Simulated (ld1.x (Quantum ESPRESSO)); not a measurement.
# How the scale of all radii shapes a TM potential for Bi

One potential is built and tested. Then the scale of all radii is changed, to learn what it costs or gains.

The numbers are computed with ld1.x (Quantum ESPRESSO) 7.5 (PBEsol, scalar-relativistic, spin-unpolarised reference atom).

1 further run of the same task is left out (it didn't finish).

## 1. Settings

Typed settings, in words:

```
element                 : bismuth (Bi, Z = 83)
type                    : norm-conserving Troullier–Martins (Kleinman–Bylander form)
frozen core             : [Xe] 4f14 5d10
valence charge          : 5
reference configuration : 6s2 6p0 (charge +3)
partial waves           : 6s (bound): rc 1.70 bohr; 6p (bound, empty): rc 1.95 bohr
local potential         : the p channel
core correction         : Bessel-smoothed model core inside 1.70 bohr
```

The outer shells as boxes (Hund's rule for the drawing; the calculation is spin-unpolarised):

```
[Xe] core
4f [↑↓][↑↓][↑↓][↑↓][↑↓][↑↓][↑↓]
5d [↑↓][↑↓][↑↓][↑↓][↑↓]
6s [↑↓]
6p [  ][  ][  ]
```

An earlier all-electron run gives the scale for the radii.

All-electron outer shells of the reference configuration (PBEsol, scalar-relativistic, ld1.x):

```json
{"shell": "6s", "level (eV)": "-40.09", "outermost node (bohr)": "0.98", "outermost maximum (bohr)": "1.81"}
{"shell": "6p", "level (eV)": "-27.59", "outermost node (bohr)": "1.13", "outermost maximum (bohr)": "2.21"}
{"shell": "6d", "level (eV)": "-15.09", "outermost node (bohr)": "1.50", "outermost maximum (bohr)": "3.22"}
{"shell": "5f", "level (eV)": "-10.77", "outermost node (bohr)": "0.58", "outermost maximum (bohr)": "3.06"}
```

## 2. Generation of the first potential

Contents of Bi.in:

```
 &input
   title='Bi', zed=83., rel=1, dft='PBESOL', iswitch=3,
   config='[Xe] 4f14 5d10 6s2 6p0',
   nld=2, rlderiv=2.15, eminld=-5.0, emaxld=5.0, deld=0.02
 /
 &inputp
   pseudotype=2, tm=.true., lloc=1,
   nlcc=.true., new_core_ps=.true., rcore=1.70,
   file_pseudopw='Bi.UPF', file_wfcaegen='ae.wfc', file_wfcncgen='nc.wfc', file_beta='beta', file_chi='chi'
 /
2
6S  1  0   2.00   0.00  1.70  1.70  0.0
6P  2  1   0.00   0.00  1.95  1.95  0.0
 &test
   configts(1)='6s2 6p0'
 /
```

Run with:

```bash
$ ld1.x < Bi.in > Bi.out
```

The output, Bi.out (without the banner and most projector matrices):

```text
     Program LD1 v.7.5
     --------------------------- All-electron run ----------------------------

     Bi
     scalar relativistic calculation

     atomic number is 83.00
     dft =PBESOL   lsd =0 sic =0 latt =0  beta=0.20 tr2=1.0E-14
     Exchange-correlation= PBESOL
                           (   1   4  10   8   0   0   0)
     mesh =1283 r(mesh) = 100.09897 a.u. xmin = -7.00 dx = 0.01250
     1 Ry =  13.60569312 eV, c = 137.03599908

     n l     nl                  e(Ry)          e(Ha)          e(eV)
     1 0     1S 1( 2.00)     -6665.3205     -3332.6602    -90686.3047
     2 0     2S 1( 2.00)     -1199.2880      -599.6440    -16317.1450
     2 1     2P 1( 6.00)     -1026.0707      -513.0353    -13960.4026
     3 0     3S 1( 2.00)      -291.0515      -145.5258     -3959.9578
     3 1     3P 1( 6.00)      -241.5812      -120.7906     -3286.8803
     4 0     4S 1( 2.00)       -68.3717       -34.1858      -930.2440
     4 1     4P 1( 6.00)       -52.1659       -26.0829      -709.7530
     3 2     3D 1(10.00)      -191.9430       -95.9715     -2611.5178
     5 0     5S 1( 2.00)       -13.6599        -6.8300      -185.8528
     5 1     5P 1( 6.00)        -9.1025        -4.5512      -123.8455
     4 2     4D 1(10.00)       -33.6645       -16.8322      -458.0282
     4 3     4F 1(14.00)       -13.2873        -6.6437      -180.7833
     5 2     5D 1(10.00)        -4.0309        -2.0154       -54.8427
     6 0     6S 1( 2.00)        -2.9463        -1.4731       -40.0858
     6 1     6P 1( 0.00)        -2.0280        -1.0140       -27.5925

     final scf error:  1.2E-15 reached in  21 iterations

     Etot =  -43046.717493 Ry,  -21523.358746 Ha, -585680.428158 eV

     Ekin =   48843.732076 Ry,   24421.866038 Ha,  664552.829604 eV
     Encl = -107470.187565 Ry,  -53735.093782 Ha,-1462206.391873 eV
     Eh   =   16355.925109 Ry,    8177.962555 Ha,  222533.697778 eV
     Exc  =    -776.187113 Ry,    -388.093557 Ha,  -10560.563667 eV

     normalization and overlap integrals

     s(1S/1S) =  1.000000  <r> =   0.0158  <r2> =    0.0003  r(max) =   0.0096
     s(2S/2S) =  1.000000  <r> =   0.0665  <r2> =    0.0052  r(max) =   0.0561
     s(2P/2P) =  1.000000  <r> =   0.0606  <r2> =    0.0045  r(max) =   0.0471
     s(3S/3S) =  1.000000  <r> =   0.1716  <r2> =    0.0337  r(max) =   0.1582
     s(3P/3P) =  1.000000  <r> =   0.1738  <r2> =    0.0350  r(max) =   0.1582
     s(4S/4S) =  1.000000  <r> =   0.3771  <r2> =    0.1604  r(max) =   0.3565
     s(4P/4P) =  1.000000  <r> =   0.4027  <r2> =    0.1842  r(max) =   0.3748
     s(3D/3D) =  1.000000  <r> =   0.1575  <r2> =    0.0290  r(max) =   0.1295
     s(5S/5S) =  1.000000  <r> =   0.8304  <r2> =    0.7722  r(max) =   0.7739
     s(5P/5P) =  1.000000  <r> =   0.9473  <r2> =    1.0110  r(max) =   0.8553
     s(4D/4D) =  1.000000  <r> =   0.4226  <r2> =    0.2060  r(max) =   0.3795
     s(4F/4F) =  1.000000  <r> =   0.4410  <r2> =    0.2321  r(max) =   0.3434
     s(5D/5D) =  1.000000  <r> =   1.2187  <r2> =    1.7092  r(max) =   1.0316
     s(6S/6S) =  1.000000  <r> =   2.0076  <r2> =    4.5007  r(max) =   1.8106
     s(6P/6P) =  1.000000  <r> =   2.4686  <r2> =    6.8188  r(max) =   2.2115

     ------------------------ End of All-electron run ------------------------

     --------------------- Generating NC pseudopotential ---------------------

      Generating local pot.: lloc=1, matching radius rcloc =   1.9500

      Computing core charge for nlcc:

       r > 1.70 : true rho core
      Core charge pseudized with two Bessel functions
      Integrated core pseudo-charge :  18.22

      Wfc   6S  rcut= 1.701  Using Troullier-Martins method

     ------------------- End of pseudopotential generation -------------------

     [... the all-electron block is printed once more ...]


     Computing logarithmic derivative in   2.14348
     Computing logarithmic derivative in   2.14348
     Computing the partial wave expansion
     R is outside the sphere for l=    0 j= 0.00
       no projector for channel:   1

     ---------------------- Testing the pseudopotential ----------------------

     Bi
     scalar relativistic calculation

     atomic number is 83.00   valence charge is  5.00
     dft =PBESOL   lsd =0 sic =0 latt =0  beta=0.20 tr2=1.0E-14
     mesh =1283 r(mesh) = 100.09897 xmin = -7.00 dx = 0.01250

     n l     nl             e AE (Ry)        e PS (Ry)    De AE-PS (Ry)
     1 0     6S   1( 2.00)       -2.94625       -2.94626        0.00001
     2 1     6P   1( 0.00)       -2.02801       -2.02800       -0.00000

     eps = 2.9E-15  iter =  4

     Etot =  -43046.717493 Ry,  -21523.358746 Ha, -585680.428158 eV
     Etotps =   -38.582161 Ry,     -19.291081 Ha,    -524.937045 eV

     Ekin =       1.512560 Ry,       0.756280 Ha,      20.579424 eV
     Encl =      -7.968650 Ry,      -3.984325 Ha,    -108.419006 eV
     Ehrt =       1.782096 Ry,       0.891048 Ha,      24.246658 eV
     Ecxc =     -32.940300 Ry,     -16.470150 Ha,    -448.175616 eV
     (Ecc =     -31.015786 Ry,     -15.507893 Ha,    -421.991260 eV)
     Epseu=      -0.967867 Ry,      -0.483934 Ha,     -13.168505 eV

     ---------------------- End of pseudopotential test ----------------------
```

Wall time 3 s (1 thread, shared host). (Generation and the later configuration tests together.)

All-electron and pseudo partial waves u(r) = r·R(r), from the program's wave files:

| r (bohr) | 6p AE | 6p PS |
| --- | --- | --- |
| 0.098 | -0.1262 | 0.0039 |
| 0.195 | -0.0009 | 0.0152 |
| 0.292 | 0.2305 | 0.0331 |
| 0.390 | 0.1575 | 0.0566 |
| 0.488 | -0.0590 | 0.0840 |
| 0.585 | -0.2507 | 0.1135 |
| 0.682 | -0.3557 | 0.1440 |
| 0.780 | -0.3697 | 0.1751 |
| 0.878 | -0.3121 | 0.2063 |
| 0.975 | -0.2095 | 0.2383 |
| 1.072 | -0.0832 | 0.2724 |
| 1.170 | 0.0521 | 0.3109 |
| 1.268 | 0.1841 | 0.3551 |
| 1.365 | 0.3047 | 0.4055 |
| 1.463 | 0.4126 | 0.4628 |
| 1.560 | 0.5038 | 0.5238 |
| 1.658 | 0.5798 | 0.5852 |
| 1.755 | 0.6394 | 0.6402 |
| 1.852 | 0.6847 | 0.6847 |
| 1.950 | 0.7170 | 0.7170 |
| 2.047 | 0.7370 | 0.7370 |
| 2.145 | 0.7467 | 0.7467 |
| 2.242 | 0.7473 | 0.7473 |
| 2.340 | 0.7401 | 0.7401 |
| 2.438 | 0.7266 | 0.7266 |
| 2.535 | 0.7081 | 0.7081 |

## 3. Transferability test

Contents of Bi.test.in:

```
 &input
   title='Bi', zed=83., rel=1, dft='PBESOL', iswitch=2,
   config='[Xe] 4f14 5d10 6s2 6p0'
 /
 &test
   file_pseudo='Bi.UPF', nconf=8,
   configts(1)='6s2 6p0',
   configts(2)='6s2 6p3',
   configts(3)='6s2 6p2',
   configts(4)='6s2 6p1',
   configts(5)='6s2 6p3.3',
   configts(6)='6s0 6p5',
   configts(7)='6s2 6p2.5',
   configts(8)='6s1 6p0'
 /
```

Run with:

```bash
$ ld1.x < Bi.test.in > Bi.test.out
```

Bi.test.out, the pseudopotential blocks, each with the warnings that came before it:

```text
     ---------------------- Testing the pseudopotential ----------------------

     Bi
     scalar relativistic calculation

     atomic number is 83.00   valence charge is  5.00
     dft =PBESOL   lsd =0 sic =0 latt =0  beta=0.20 tr2=1.0E-14
     mesh =1283 r(mesh) = 100.09897 xmin = -7.00 dx = 0.01250

     n l     nl             e AE (Ry)        e PS (Ry)    De AE-PS (Ry)
     1 0     6S   1( 2.00)       -2.94625       -2.94626        0.00001
     2 1     6P   1( 0.00)       -2.02801       -2.02800       -0.00000

     eps = 2.3E-15  iter =  4

     Etot =  -43046.717493 Ry,  -21523.358746 Ha, -585680.428159 eV
     Etotps =   -38.582162 Ry,     -19.291081 Ha,    -524.937050 eV

     Ekin =       1.512559 Ry,       0.756280 Ha,      20.579420 eV
     Encl =      -7.968650 Ry,      -3.984325 Ha,    -108.419006 eV
     Ehrt =       1.782096 Ry,       0.891048 Ha,      24.246658 eV
     Ecxc =     -32.940300 Ry,     -16.470150 Ha,    -448.175616 eV
     (Ecc =     -31.015786 Ry,     -15.507893 Ha,    -421.991260 eV)
     Epseu=      -0.967867 Ry,      -0.483934 Ha,     -13.168506 eV

     ---------------------- End of pseudopotential test ----------------------

     BEWARE! Errors in PS-KS equations
     Warning: n=1, l=0 expected 0 nodes, found 1
     ---------------------- Testing the pseudopotential ----------------------

     Bi
     [...]
     n l     nl             e AE (Ry)        e PS (Ry)    De AE-PS (Ry)
     1 0     6S   1( 2.00)       -1.06829       -1.06829        0.00000
     2 1     6P   1( 3.00)       -0.33788       -0.56858        0.23070  !

     eps = 8.1E-15  iter = 34

     Etot =  -43050.142242 Ry,  -21525.071121 Ha, -585727.024246 eV
     Etotps =   -35.810137 Ry,     -17.905069 Ha,    -487.221736 eV
     dEtot_ae =      -3.424749 Ry
     dEtot_ps =       2.772024 Ry,   Delta E=      -6.196774 Ry

     [...]
     ---------------------- End of pseudopotential test ----------------------

     BEWARE! Errors in PS-KS equations
     ---------------------- Testing the pseudopotential ----------------------

     Bi
     [...]
     n l     nl             e AE (Ry)        e PS (Ry)    De AE-PS (Ry)
     1 0     6S   1( 2.00)       -1.63122       -1.97914        0.34792  !
     2 1     6P   1( 2.00)       -0.84393       -1.20722        0.36329  !

     eps = 9.4E-15  iter = 46

     Etot =  -43049.558003 Ry,  -21524.779002 Ha, -585719.075275 eV
     Etotps =   -38.076199 Ry,     -19.038100 Ha,    -518.053086 eV
     dEtot_ae =      -2.840511 Ry
     dEtot_ps =       0.505962 Ry,   Delta E=      -3.346473 Ry

     [...]
     ---------------------- End of pseudopotential test ----------------------

     BEWARE! Errors in PS-KS equations
     ---------------------- Testing the pseudopotential ----------------------

     Bi
     [...]
     n l     nl             e AE (Ry)        e PS (Ry)    De AE-PS (Ry)
     1 0     6S   1( 2.00)       -2.26423       -2.26423        0.00000
     2 1     6P   1( 1.00)       -1.41348       -1.55655        0.14307  !

     eps = 4.5E-15  iter = 23

     Etot =  -43048.434196 Ry,  -21524.217098 Ha, -585703.785100 eV
     Etotps =   -37.264938 Ry,     -18.632469 Ha,    -507.015317 eV
     dEtot_ae =      -1.716704 Ry
     dEtot_ps =       1.317223 Ry,   Delta E=      -3.033927 Ry

     [...]
     ---------------------- End of pseudopotential test ----------------------

     Warning: convergence not achieved
     ---------------------- Testing the pseudopotential ----------------------

     Bi
     [...]
     n l     nl             e AE (Ry)        e PS (Ry)    De AE-PS (Ry)
     1 0     6S   1( 2.00)       -0.91871       -0.91871        0.00000
     2 1     6P   1( 3.30)       -0.20324       -0.00000       -0.20324  !

     eps = 1.7E+00  iter =201

     Etot =  -43050.223120 Ry,  -21525.111560 Ha, -585728.124650 eV
     Etotps =   -36.166790 Ry,     -18.083395 Ha,    -492.074246 eV
     dEtot_ae =      -3.505627 Ry
     dEtot_ps =       2.415371 Ry,   Delta E=      -5.920999 Ry

     [...]
     ---------------------- End of pseudopotential test ----------------------

     ---------------------- Testing the pseudopotential ----------------------

     Bi
     [...]
     n l     nl             e AE (Ry)        e PS (Ry)    De AE-PS (Ry)
     1 0     6S   1( 0.00)       -1.21386       -1.21400        0.00014
     2 1     6P   1( 5.00)       -0.43309       -0.43228       -0.00082

     eps = 9.8E-15  iter =  9

     Etot =  -43048.630047 Ry,  -21524.315024 Ha, -585706.449788 eV
     Etotps =   -40.491418 Ry,     -20.245709 Ha,    -550.913812 eV
     dEtot_ae =      -1.912555 Ry
     dEtot_ps =      -1.909257 Ry,   Delta E=      -0.003298 Ry

     [...]
     ---------------------- End of pseudopotential test ----------------------

     BEWARE! Errors in PS-KS equations
     ---------------------- Testing the pseudopotential ----------------------

     Bi
     [...]
     n l     nl             e AE (Ry)        e PS (Ry)    De AE-PS (Ry)
     1 0     6S   1( 2.00)       -1.33907       -1.33907        0.00000
     2 1     6P   1( 2.50)       -0.58131       -0.67293        0.09162  !

     eps = 6.4E-15  iter = 33

     Etot =  -43049.913437 Ry,  -21524.956718 Ha, -585723.911193 eV
     Etotps =   -36.041442 Ry,     -18.020721 Ha,    -490.368797 eV
     dEtot_ae =      -3.195944 Ry
     dEtot_ps =       2.540720 Ry,   Delta E=      -5.736664 Ry

     [...]
     ---------------------- End of pseudopotential test ----------------------

     BEWARE! Errors in PS-KS equations
     Warning: n=2, l=1 expected 0 nodes, found 1
     ---------------------- Testing the pseudopotential ----------------------

     Bi
     [...]
     n l     nl             e AE (Ry)        e PS (Ry)    De AE-PS (Ry)
     1 0     6S   1( 1.00)       -3.74638       -4.86158        1.11520  !
     2 1     6P   1( 0.00)       -2.74699       -3.55275        0.80576  !

     eps = 9.8E-27  iter = 12

     Etot =  -43043.374908 Ry,  -21521.687454 Ha, -585634.949970 eV
     Etotps =   -35.877362 Ry,     -17.938681 Ha,    -488.136383 eV
     dEtot_ae =       3.342585 Ry
     dEtot_ps =       2.704799 Ry,   Delta E=       0.637786 Ry

     [...]
     ---------------------- End of pseudopotential test ----------------------
```

6 tests gave no usable energy difference (6s2 6p3; 6s2 6p2; 6s2 6p1; 6s2 6p3.3; others).

Excitation and ionisation energies from 6s2 6p0, with the error of the potential.

| valence configuration | charge | ΔE all-electron (eV) | error AE − PS (meV) |
| --- | --- | --- | --- |
| 6s0 6p5 | 0 | -26.022 | -45 |

(Part 1 of 2 ends here.)
